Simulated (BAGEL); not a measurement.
# [Se2]− at NEVPT2(13,8)/6-31G(d) (density fitting with tzvpp-jkfit, Cartesian functions, 2 states averaged)

What is the energy change on altering one bond length of [Se2]− at NEVPT2(13,8)/6-31G* (density fitting with tzvpp-jkfit, Cartesian functions, 2 states averaged)? 

The calculation is run with BAGEL 1.2.2.

3 further runs of the same task are left out: 3 set aside as unsound or not needed.

## 1. The structure to begin with

[Se2]− has 2 atoms, charge -1, and is taken as a doublet. Geometry: a GFN2-xTB relaxation, a rough one for these elements and not checked as a minimum.

Bond lengths: Se1–Se2 2.255 Å.

## 2. The energy at NEVPT2(13,8)/6-31G(d) (density fitting with tzvpp-jkfit, Cartesian functions, 2 states averaged)

File calc.json:

```json
{ "bagel" : [

{
  "title" : "molecule",
  "basis" : "6-31gs.json",
  "df_basis" : "tzvpp-jkfit",
  "angstrom" : "false",
  "cartesian" : "true",
  "geometry" : [
    { "atom" : "Se", "xyz" : [    -1.34981247,     1.64581917,    -0.09476977 ] },
    { "atom" : "Se", "xyz" : [     1.34981247,    -1.64581917,     0.09476977 ] }
  ]
},

{
  "title" : "hf"
},

{
  "title" : "casscf",
  "nstate" : 2,
  "nact" : 8,
  "nclosed" : 28,
  "charge" : -1,
  "nspin" : 1,
  "thresh" : 1.0e-6,
  "maxiter" : 200,
  "fci_algorithm" : "knowles",
  "natocc" : "true"
},

{
  "title" : "nevpt2",
  "nstate" : 2,
  "nact" : 8,
  "nclosed" : 28,
  "charge" : -1,
  "nspin" : 1,
  "thresh" : 1.0e-6,
  "maxiter" : 200,
  "fci_algorithm" : "knowles",
  "natocc" : "true",
  "ncore" : 18,
  "istate" : 0
}

]}
```

The basis set 6-31G* is read from a file made from the Basis Set Exchange's data (not shown).

Launch:

```sh
$ BAGEL_NUM_THREADS=1 BAGEL calc.json > calc.out
```

Standard output:

```text
* using 1 threads per process

  ===============================================================
  ===============================================================

  Cartesian basis functions are used
  *** Geometry ***

  { "atom" : "Se", "xyz" : [     -1.349812,      1.645819,     -0.094770 ] },
  { "atom" : "Se", "xyz" : [      1.349812,     -1.645819,      0.094770 ] },

  Number of auxiliary basis functions:      742

  Since a DF basis is specified, we compute 2- and 3-index integrals:
    o Being stored without compression. Storage requirement is 0.029 GB

  Number of basis functions:       70
  Number of electrons      :       68

    * METHOD: MOLECULE                             0.49

  *** RHF ***

  === Nuclear Repulsion ===
   271.2779310206

      * DIIS with orbital gradients will be used.

[... 6 lines left out ...]
    * SCF iteration converged.
[... 1 line left out ...]
    * Permanent dipole moment:
[... 22 lines left out ...]
    * Second-order optimization converged. *
[... 9 lines left out ...]
[... 16 lines of this table left out ...]
      6  1 *   -4799.16638092     3.09e-07      0.00

     * ci vector, state   0, <S^2> = 0.7500
       222222a.     0.9308984178
       22222a2.    -0.3065447102
       22a2b22a     0.1227467894
       22a2a22b     0.1031990441
       2222.2a2     0.0943321189

     * ci vector, state   1, <S^2> = 0.7500
       22222a2.    -0.9308984172
       222222a.    -0.3065447100
       222ab22a    -0.1227467857
       222aa22b    -0.1031990466
       2222.a22    -0.0943321186

    * METHOD: CASSCF                               3.78

    * freezing 18 orbitals

  === DF-NEVPT2 calculation ===

    * 3-index integral transformation done
    * assembly done

      NEVPT2 state 0 correlation energy:   -0.4799365219      0.13

          (+0)     -0.2763346824
          (+0)'    -0.0037125536
          (+1)     -0.0008923852
          (+1)'    -0.0000907629
          (+2)     -0.0000547954
          (-1)     -0.0264622783
          (-1)'    -0.0573575952
          (-2)     -0.1150314689

      NEVPT2 state 0 total energy:       -4799.6463174404

    * METHOD: NEVPT2                               8.07

  ===============================================================
```

Wall time 14 s (1 thread of Arm Neoverse V1, shared host); peak memory 0.49 GiB.

## 3. The distorted shape, same level

File input.json:

```json
{ "bagel" : [

{
  "title" : "molecule",
  "basis" : "6-31gs.json",
  "df_basis" : "tzvpp-jkfit",
  "angstrom" : "false",
  "cartesian" : "true",
  "geometry" : [
    { "atom" : "Se", "xyz" : [ -1.18843553,  1.64969311, -0.07918519 ] },
    { "atom" : "Se", "xyz" : [  1.35880946, -1.42400312,  0.17060825 ] }
  ]
},
{
  "title" : "hf"
},
{
  "title" : "casscf",
  "nstate" : 2,
  "nact" : 8,
  "nclosed" : 28,
  "charge" : -1,
  "nspin" : 1,
  "thresh" : 1.0e-6,
  "maxiter" : 200,
  "fci_algorithm" : "knowles",
  "natocc" : "true"
},
{
  "title" : "nevpt2",
  "nstate" : 2,
  "nact" : 8,
  "nclosed" : 28,
  "charge" : -1,
  "nspin" : 1,
  "thresh" : 1.0e-6,
  "maxiter" : 200,
  "fci_algorithm" : "knowles",
  "natocc" : "true",
  "ncore" : 18,
  "istate" : 0
}

]}
```

The basis set 6-31G* is read from a file made from the Basis Set Exchange's data (not shown).

Launch:

```sh
$ BAGEL_NUM_THREADS=1 BAGEL input.json > input.out
```

Standard output:

```text
* using 1 threads per process

  ===============================================================
  ===============================================================

  Cartesian basis functions are used
  *** Geometry ***

  { "atom" : "Se", "xyz" : [     -1.188436,      1.649693,     -0.079185 ] },
  { "atom" : "Se", "xyz" : [      1.358809,     -1.424003,      0.170608 ] },

  Number of auxiliary basis functions:      742

  Since a DF basis is specified, we compute 2- and 3-index integrals:
    o Being stored without compression. Storage requirement is 0.029 GB

  Number of basis functions:       70
  Number of electrons      :       68

    * METHOD: MOLECULE                             0.52

  *** RHF ***

  === Nuclear Repulsion ===
   289.0138882091

      * DIIS with orbital gradients will be used.

[... 6 lines left out ...]
    * SCF iteration converged.
[... 1 line left out ...]
    * Permanent dipole moment:
[... 22 lines left out ...]
    * Second-order optimization converged. *
[... 9 lines left out ...]
[... 16 lines of this table left out ...]
      6  1 *   -4799.15065782     1.05e-07      0.00

     * ci vector, state   0, <S^2> = 0.7500
       222222a.    -0.9854107720
       222ab22a     0.1024189756
       222aa22b     0.0889505590
       2222.2a2    -0.0832429998

     * ci vector, state   1, <S^2> = 0.7500
       22222a2.    -0.9854107730
       22a2b22a     0.1024189805
       22a2a22b     0.0889505511
       2222.a22    -0.0832430003

    * METHOD: CASSCF                               3.82

    * freezing 18 orbitals

  === DF-NEVPT2 calculation ===

    * 3-index integral transformation done
    * assembly done

      NEVPT2 state 0 correlation energy:   -0.4822043292      0.13

          (+0)     -0.2760710531
          (+0)'    -0.0040207512
          (+1)     -0.0012664773
          (+1)'    -0.0000996329
          (+2)     -0.0000620162
          (-1)     -0.0267001730
          (-1)'    -0.0572345316
          (-2)     -0.1167496938

      NEVPT2 state 0 total energy:       -4799.6328621479

    * METHOD: NEVPT2                               8.41

  ===============================================================
```

Run time: 15 s. Hardware: 1 thread of Arm Neoverse V1, shared host; peak memory 0.49 GiB.

## 4. Summary of results

At NEVPT2(13,8)/6-31G* (density fitting with tzvpp-jkfit, Cartesian functions, 2 states averaged), 18 core orbitals frozen:

| quantity | value |
| --- | --- |
| first shape: energy of root 0 | -4799.64632 Eh |
| distorted shape: energy of root 0 | -4799.63286 Eh |
| energy change with the Se1–Se2 bond shortened from 2.255 to 2.117 Å | 0.366 eV |

**Reading.** With the Se1–Se2 bond shortened from 2.255 to 2.117 Å the energy rises by 0.37 eV (8.4 kcal/mol). The first shape isn't relaxed at this level, so the change isn't measured from a minimum.
